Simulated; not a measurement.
# HoBr2: what a guessed cell relaxes into, part 3 of 3

Where does this trial cell of HoBr2 go when cell and atoms are let free?

DFT PBE, scalar-relativistic, plane waves, PAW; 4f electrons in the core of a trivalent norm-conserving potential. Earlier steps stand in the parts before.

**4. Relaxation repeated from the relaxed cell**

The input, input.yaml:

```yaml
crystal:
  lattice:
    - [0.0, 4.4421661326, 4.4421661326]
    - [4.4421661326, 0.0, 4.4421661326]
    - [4.4421661326, 4.4421661326, 0.0]
  atoms:
    - { symbol: Ho, position: [0.0, 0.0, 0.0] }
    - { symbol: Ho, position: [0.25, 0.25, 0.25] }
    - { symbol: Br, position: [0.625, 0.625, 0.625] }
    - { symbol: Br, position: [0.125, 0.625, 0.625] }
    - { symbol: Br, position: [0.625, 0.625, 0.125] }
    - { symbol: Br, position: [0.625, 0.125, 0.625] }
basis:
  ecutwfc: 690
kpoints:
  mp_grid: { grid: [8, 8, 8] }
hamiltonian:
  xc: pbe
  pseudopotentials:
    kind: paw
    paw: { Ho: "pseudopotentials/pbe/nc/lanthanide_3plus/Ho.nc.paw" }
scf:
  occupations: { method: gaussian, width: 0.1 }
output:
  forces: true
  stress: true
  eigenvalues: true
relax:
  adjacent_minimum: "off"
  f_tol: 0.01
  max_steps: 80
  cell: { stress_tol: 0.05 }
```

Command:

```
dft run input.yaml --threads 1 --pin off --max-ram 2560MiB --backend cpu --events-out ev --progress --plain --runs-dir out
```

What it wrote:

```text
Warning: RAYON_NUM_THREADS=1 ignored (pool sized by the plan → 1); use --threads N
Ho: read from a norm-conserving record beside PAW files; such a site has no one-centre terms, and under a hybrid no exact exchange with its core (scaled_semilocal), whatever hamiltonian.pseudopotentials.frozen_core_exchange says
Engine: dft, aarch64-unknown-linux-gnu
Pseudopotentials: kind: paw
Pseudopotential: Ho, nc, valence charge 11, recommended cutoff 680.284656 eV (normal), <dir>
Pseudopotential: Br, paw, valence charge 7, recommended cutoff 420 eV (normal), Br.paw
Functional definition: PBE
  parameter kappa = 0.804
  parameter beta = 0.06672455060314922
  exchange = pbe_x(kappa = kappa, mu = beta*pi^2/3)
  correlation = pbe_c(beta = beta)
Crystal: 6 atoms, lattice volume = 175.313 Å³
Basis set: ecut = 690 eV, 7239 PW (Γ), exchange–correlation on 108×108×108 points (8 copies of the dense FFT grid, shifted against one another)
Bands: 31, of which v1, the nominal top of the filled ones, is band 25 counted from 1 (24 counted from 0)
Symmetry: 48 space group operations
Space group: Fd-3m (ITA 227), of the structure as read, at distance tolerance 5.6e-5 Å
k-points: 29 of 512
Non-local potential: Ho, projectors of the file, l = 0: 2, l = 1: 2, l = 2: 2, l = 3: 1
Non-local potential: Br, projectors of the file, l = 0: 2, l = 1: 2, l = 2: 2
PAW form: soft (Blöchl's): semilocal exchange-correlation on the pseudo side does not see the compensation charge
PAW one-centre angular grid: Br, 110 points (default); XC on 64 Gauss nodes
Initial density: superposition of atomic densities (chi_scale 0.1, normalization cell, long waves kept (reshape's long-wave potential 0.01 eV rms))
Initial wavefunctions: pseudopotential atomic-orbital guess
Functional: x = pbe(κ = 0.804, μ = 0.2195149727645171), c = pbe(β = 0.06672455060314922)
SCF iter   1: F=—  HF=-13540.969841 eV  |F-HF|=—  |Δ(HF+E_count)|=         —  Δρ=9.08e-2  dr2=5.89e1  ethr=3.10e-3  ⟨swp⟩=6.0  Hψ=3928  notcnv=0
preconditioner: auto → Kerker (q_TF=auto, 2.214 Å⁻¹)  [metal: Δε(μ)=0.009 eV  Ē_g=5.598 eV  σ=0.100 eV  W_gap=0.05  n_scr=26 (ndim 8)  ℏωp=16.4 eV  f_vac=0.000  D(μ)=12.00/eV (n_scr^D=136)]
SCF iter   2: F=—  HF=-13535.708488 eV  |F-HF|=—  |Δ(HF+E_count)|=    5.26e0  Δρ=2.20e-2  dr2=1.14e0  ethr=3.10e-3  ⟨swp⟩=3.7  Hψ=2226  notcnv=0  defer=15
SCF iter   3: F=—  HF=-13535.577626 eV  |F-HF|=—  |Δ(HF+E_count)|=   1.31e-1  Δρ=1.15e-2  dr2=2.35e-1  ethr=2.29e-3  ⟨swp⟩=2.0  Hψ=1136  notcnv=0  defer=5
SCF iter   4: F=—  HF=-13535.579981 eV  |F-HF|=—  |Δ(HF+E_count)|=   2.35e-3  Δρ=6.45e-3  dr2=2.59e-1  ethr=4.70e-4  ⟨swp⟩=2.1  Hψ=1674  notcnv=0  defer=8
SCF iter   5: F=—  HF=-13535.561779 eV  |F-HF|=—  |Δ(HF+E_count)|=   1.82e-2  Δρ=1.45e-3  dr2=1.32e-2  ethr=4.70e-4  ⟨swp⟩=1.7  Hψ=1002  notcnv=0  defer=5
SCF iter   6: F=—  HF=-13535.560592 eV  |F-HF|=—  |Δ(HF+E_count)|=   1.19e-3  Δρ=2.97e-4  dr2=1.06e-4  ethr=2.63e-5  ⟨swp⟩=1.9  Hψ=1127  notcnv=0  defer=5
SCF iter   7: F=—  HF=-13535.560608 eV  |F-HF|=—  |Δ(HF+E_count)|=   1.60e-5  Δρ=1.38e-4  dr2=3.27e-5  ethr=2.13e-7  ⟨swp⟩=2.3  Hψ=1667  notcnv=0  defer=5
SCF iter   8: F=—  HF=-13535.560548 eV  |F-HF|=—  |Δ(HF+E_count)|=   5.93e-5  Δρ=3.46e-5  dr2=5.76e-6  ethr=6.54e-8  ⟨swp⟩=2.3  Hψ=1505  notcnv=0  defer=7
SCF iter   9: F=—  HF=-13535.560548 eV  |F-HF|=—  |Δ(HF+E_count)|=   3.05e-7  Δρ=8.16e-6  dr2=3.85e-7  ethr=1.15e-8  ⟨swp⟩=1.6  Hψ=929  notcnv=0  defer=7
SCF iter  10: F=—  HF=-13535.560548 eV  |F-HF|=—  |Δ(HF+E_count)|=   4.19e-8  Δρ=6.17e-6  dr2=2.44e-7  ethr=2.00e-10  ⟨swp⟩=8.2  Hψ=4675  notcnv=0
SCF iter  11: F=-13535.560548 eV  HF=-13535.560548 eV  |F-HF|=7.37e-9  |Δ(HF+E_count)|=   2.15e-8  Δρ=1.08e-6  dr2=8.32e-9  ethr=2.00e-10  ⟨swp⟩=3.0  Hψ=3311  notcnv=0
SCF 1 converged in 11 iterations: F = -13535.560548 eV  dr2 = 8.32e-9
relax step   1: F+E_penalty+E_count = -13535.56054803 eV  Δ(F+E_penalty+E_count) = +0.000e0 eV  max|allowed force component| = 8.866e-18 eV/Å  Δτ_max = 0.0000 Å  P = +0.046 GPa  Ω = 175.313 Å³  (11 SCF iters, dr2 threshold 1.00e-7 eV, accepted)
Initial density: handed on by an earlier stage of this run
Initial wavefunctions: pseudopotential atomic-orbital guess (no wavefunctions were taken with the density)
iter 1 solved again at ethr=3.66e-7 eV; its pass at ethr=3.10e-3 eV (dr2=1.83e-4 eV) is discarded
SCF iter   1: F=—  HF=-13535.560607 eV  |F-HF|=—  |Δ(HF+E_count)|=         —  Δρ=1.48e-6  dr2=7.18e-9  ethr=3.66e-7  ⟨swp⟩=4.1  Hψ=7180  notcnv=0
eigensolver tolerance schedule: the retry pair's looser diagonalisation over-reported the residual by 25469.60 of it (diagonalisation noise at an unbounded share of the residual, at the tolerance the schedule requests for it); recorded, not acted on — ethr = c·dr2/N_el stays at c = 1.0e-1
preconditioner: auto → Kerker (q_TF=auto, 2.214 Å⁻¹)  [metal: Δε(μ)=0.018 eV  Ē_g=6.456 eV  σ=0.100 eV  W_gap=0.10  n_scr=26 (ndim 8)  ℏωp=16.4 eV  f_vac=0.000  D(μ)=9.76/eV (n_scr^D=112)]
SCF iter   2: F=—  HF=-13535.560548 eV  |F-HF|=—  |Δ(HF+E_count)|=   5.89e-5  Δρ=6.97e-7  dr2=3.77e-10  ethr=1.44e-11  ⟨swp⟩=4.7  Hψ=3251  notcnv=0
SCF iter   3: F=—  HF=-13535.560548 eV  |F-HF|=—  |Δ(HF+E_count)|=  2.00e-11  Δρ=3.70e-7  dr2=7.28e-11  ethr=1.00e-12  ⟨swp⟩=2.0  Hψ=1114  notcnv=0
iter 4 did not close the SCF: its close was put off for the readings that it lacked (scf_convergence_deferred on its scf_iter line)
SCF iter   4: F=-13535.560548 eV  HF=-13535.560548 eV  |F-HF|=0.00e0  |Δ(HF+E_count)|=  1.64e-11  Δρ=7.08e-8  dr2=3.47e-12  ethr=1.00e-12  ⟨swp⟩=1.2  Hψ=908  notcnv=0
iter 5 did not close the SCF: its close was put off for the readings that it lacked (scf_convergence_deferred on its scf_iter line)
SCF iter   5: F=-13535.560548 eV  HF=-13535.560548 eV  |F-HF|=0.00e0  |Δ(HF+E_count)|=  1.82e-12  Δρ=2.00e-8  dr2=3.03e-13  ethr=1.00e-12  ⟨swp⟩=1.1  Hψ=906  notcnv=0
iter 6 did not close the SCF: its close was put off for the readings that it lacked (scf_convergence_deferred on its scf_iter line)
SCF iter   6: F=-13535.560548 eV  HF=-13535.560548 eV  |F-HF|=7.28e-12  |Δ(HF+E_count)|=  3.64e-12  Δρ=1.21e-8  dr2=9.91e-14  ethr=1.00e-12  ⟨swp⟩=1.1  Hψ=901  notcnv=0
iter 7 did not close the SCF: its close was put off for the readings that it lacked (scf_convergence_deferred on its scf_iter line)
SCF iter   7: F=-13535.560548 eV  HF=-13535.560548 eV  |F-HF|=1.82e-12  |Δ(HF+E_count)|=    0.00e0  Δρ=3.97e-9  dr2=1.37e-14  ethr=1.00e-12  ⟨swp⟩=1.3  Hψ=912  notcnv=0
SCF iter   8: F=-13535.560548 eV  HF=-13535.560548 eV  |F-HF|=1.82e-12  |Δ(HF+E_count)|=  3.64e-12  Δρ=8.55e-10  dr2=7.23e-16  ethr=1.00e-12  ⟨swp⟩=2.7  Hψ=2540  notcnv=0
SCF 2 converged in 8 iterations: F = -13535.560548 eV  dr2 = 7.23e-16
relax step   2: F+E_penalty+E_count = -13535.56054804 eV  Δ(F+E_penalty+E_count) = -6.652e-9 eV  max|allowed force component| = 1.388e-17 eV/Å  Δτ_max = 0.0000 Å  P = +0.046 GPa  Ω = 175.313 Å³  stress off target by 4.59e-2 GPa  SCF on the basis re-selected at this cell (its energy is not comparable with the rows above)  (8 SCF iters)
basis re-selected at this cell: Δ(F+E_penalty+E_count) = -6.652e-9 eV, ΔP = -0.000 GPa vs the last step (what re-selecting the basis moved, of the pressure what is left beyond the Pulay correction that the steps carried, after the strain that the cell walked since its last selection, with what the two solves' SCF thresholds leave and, on support functions, any second-order correction that the steps lacked; it is no measure of the basis error at this ecutwfc). This SCF's stress stands 4.59e-2 GPa from its target on what of the cell is left free (relax.cell.stress_tol is 5.00e-2 GPa) and its largest allowed force component is 1.39e-17 eV/Å (relax.f_tol is 1.00e-2 eV/Å): within both
SCF converged after 8 iterations
Free energy (F): -13535.560548 eV
Harris-Foulkes:  -13535.560548 eV  (|F-HF|=1.82e-12)
Internal energy: -13535.511726 eV  (E = F + TS)
E sigma→0 (E₀):  -13535.536137 eV
Entropy (-TS):   -0.048822 eV (-8.137 meV/atom)
Fermi energy:    7.246910 eV
--- Per-component energies (eV) ---
  E_band       = -344.968841
  E_kinetic    = 1111.091943
  E_local      = -1935.827845  (includes V_loc(G=0)·N_el)
  E_nonlocal   = 311.140841
  E_hartree    = 514.668287
  E_xc         = -1654.073742
  E_vxc        = -813.175902  (∫ρ·V_xc dr)
  E_paw        = -8987.703409  (= ΣΔE_a)
  E_vpaw       = -47.534451  (= ΣTr[D̂ρ^β])
  E_aug_tail   = -0.000000  (compensation charges beyond the density's cutoff)
  E_ewald      = -2894.807800
  E_smearing   = -0.048822  (= −TS)
  E_closure    = -0.000000  (closes the sum)
  Σ components = -13535.560548   (vs F -13535.560548, Δ=0.00e0)
--- Forces (eV/Å), atoms counted from 1 ---
  atom   1  Ho    -0.00000000     0.00000000    -0.00000000
  atom   2  Ho    -0.00000000    -0.00000000     0.00000000
  atom   3  Br    -0.00000000     0.00000000    -0.00000000
  atom   4  Br    -0.00000000     0.00000000     0.00000000
  atom   5  Br    -0.00000000     0.00000000     0.00000000
  atom   6  Br    -0.00000000     0.00000000    -0.00000000
  max |Σ_I F_I| component: 2.78e-17 eV/Å
--- Stress (GPa, compression-positive) ---
        0.045944       0.000000       0.000000
        0.000000       0.045944       0.000000
       -0.000000      -0.000000       0.045944
  P = ⅓ Tr σ = 0.0459 GPa (0.459 kbar)
--- Band table (eV; the first three rows and the last of 29) ---
  k-point 0: bands = ["-44.2169", "-44.2084", "-18.8846", "-18.8846", "-18.8846", "-18.8192", "-18.8192", "-18.8192", "-8.6116", "-7.0259", "-7.0259", "-7.0259", "1.4463", "2.3992", "2.3992", "2.3992", "2.9623", "2.9623", "5.1767", "6.2505", "6.2505", "6.2505", "7.3759", "7.3759", "7.3759", "7.4159", "7.4159", "7.4159", "9.2482", "9.2482", "9.5210"]
  k-point 1: bands = ["-44.2167", "-44.2086", "-18.8855", "-18.8855", "-18.8840", "-18.8200", "-18.8183", "-18.8183", "-8.5736", "-7.0862", "-7.0283", "-7.0283", "1.5623", "2.3513", "2.4598", "2.4598", "3.0086", "3.0086", "5.3891", "6.0052", "6.0052", "6.2545", "7.0889", "7.3416", "7.3548", "7.3548", "7.4871", "7.4871", "9.1558", "9.1558", "9.4889"]
  k-point 2: bands = ["-44.2160", "-44.2093", "-18.8876", "-18.8876", "-18.8827", "-18.8219", "-18.8162", "-18.8162", "-8.4683", "-7.2441", "-7.0340", "-7.0340", "1.7846", "2.3891", "2.5981", "2.5981", "3.1744", "3.1744", "5.4429", "5.4429", "5.6560", "6.2642", "6.6954", "7.0446", "7.2826", "7.2826", "7.6540", "7.6540", "8.9286", "8.9286", "9.1445"]
  k-point 28: bands = ["-44.2126", "-44.2126", "-18.8967", "-18.8967", "-18.8524", "-18.8524", "-18.8078", "-18.8078", "-7.9040", "-7.9040", "-7.0563", "-7.0563", "2.5218", "2.5218", "2.9040", "2.9040", "3.9632", "3.9632", "4.2569", "4.2569", "5.3641", "5.3641", "6.5864", "6.5864", "7.4622", "7.4622", "7.5501", "7.5501", "8.3729", "8.3729", "9.1142"]
--- Relaxed structure (1 steps of the walk, 1 accepted, 1 SCFs on fresh bases) ---
  F+E_penalty+E_count = -13535.56054804 eV   max|allowed force component| = 1.388e-17 eV/Å   (the final SCF, on the basis selected at the relaxed cell)
  cell:  # Å, volume = 175.3131 Å³
    - [0.0, 4.4421661326, 4.4421661326]
    - [4.4421661326, 0.0, 4.4421661326]
    - [4.4421661326, 4.4421661326, 0.0]
  atoms:
    - { symbol: Ho, position: [0.0, 0.0, 0.0] }
    - { symbol: Ho, position: [0.25, 0.25, 0.25] }
    - { symbol: Br, position: [0.6250000000000001, 0.6250000000000001, 0.6250000000000001] }
    - { symbol: Br, position: [0.125, 0.6250000000000001, 0.6250000000000002] }
    - { symbol: Br, position: [0.6250000000000001, 0.6250000000000001, 0.125] }
    - { symbol: Br, position: [0.6250000000000001, 0.125, 0.6250000000000002] }
```

Run time: 58 s. Hardware: 1 thread of Arm Neoverse V1, shared host; peak memory 0.6 GiB.

The steps of the relaxation:

| step | energy from step 1 (eV/cell) | largest force component (eV/Å) | pressure (GPa) | volume (Å³) |
| --- | --- | --- | --- | --- |
| 1 | 0.0000 | 0.0000 | 0.05 | 175.31 |
| 2 | 0.0000 | 0.0000 | 0.05 | 175.31 |

Step 1 is the start. Step 2 repeats the geometry before it on a plane-wave basis chosen anew for that cell, so its energy need not be comparable with the rows above.

Lengths and angles in the start's conventional setting:

|  | before | after | change |
| --- | --- | --- | --- |
| a (Å) | 8.884 | 8.884 | 0.0 % |
| b (Å) | 8.884 | 8.884 | 0.0 % |
| c (Å) | 8.884 | 8.884 | 0.0 % |
| volume (Å³/atom) | 29.22 | 29.22 | 0.0 % |
| shortest distance (Å) | 3.141 | 3.141 | 0.0 % |
| space group (0.01 Å) | Fd-3m | Fd-3m | same |

The run keeps the 48 symmetry operations of the start, so it could not have lowered the symmetry.

**5. Outcome**

This closing draws on all 3 parts. Changes of volume or cell count from the first structure of part 1.

| quantity | value |
| --- | --- |
| symmetry at the end (tolerance 0.05 Å) | space group Fd-3m (No. 227) |
| conventional cell | a = 8.884 Å, b = 8.884 Å, c = 8.884 Å, α = 90.00°, β = 90.00°, γ = 90.00° |
| volume | 29.22 Å³/atom |
| energy over the elements | -0.01 eV/atom |
| gap on the mesh | none (metal) |

**Reading.** The space group Fd-3m (No. 227) is kept, and the volume per atom shrinks by 6.1 % from the first guess. The formation energy of this structure is too near zero to say whether it is bound against the elements. No finished test with a distortion of lower symmetry is shown, so the end may be a saddle point. Spin-orbit coupling is left out for Ho. The lanthanide's 4f electrons sit in the core of its potential, so it is trivalent by construction and shows no f bands or moments.
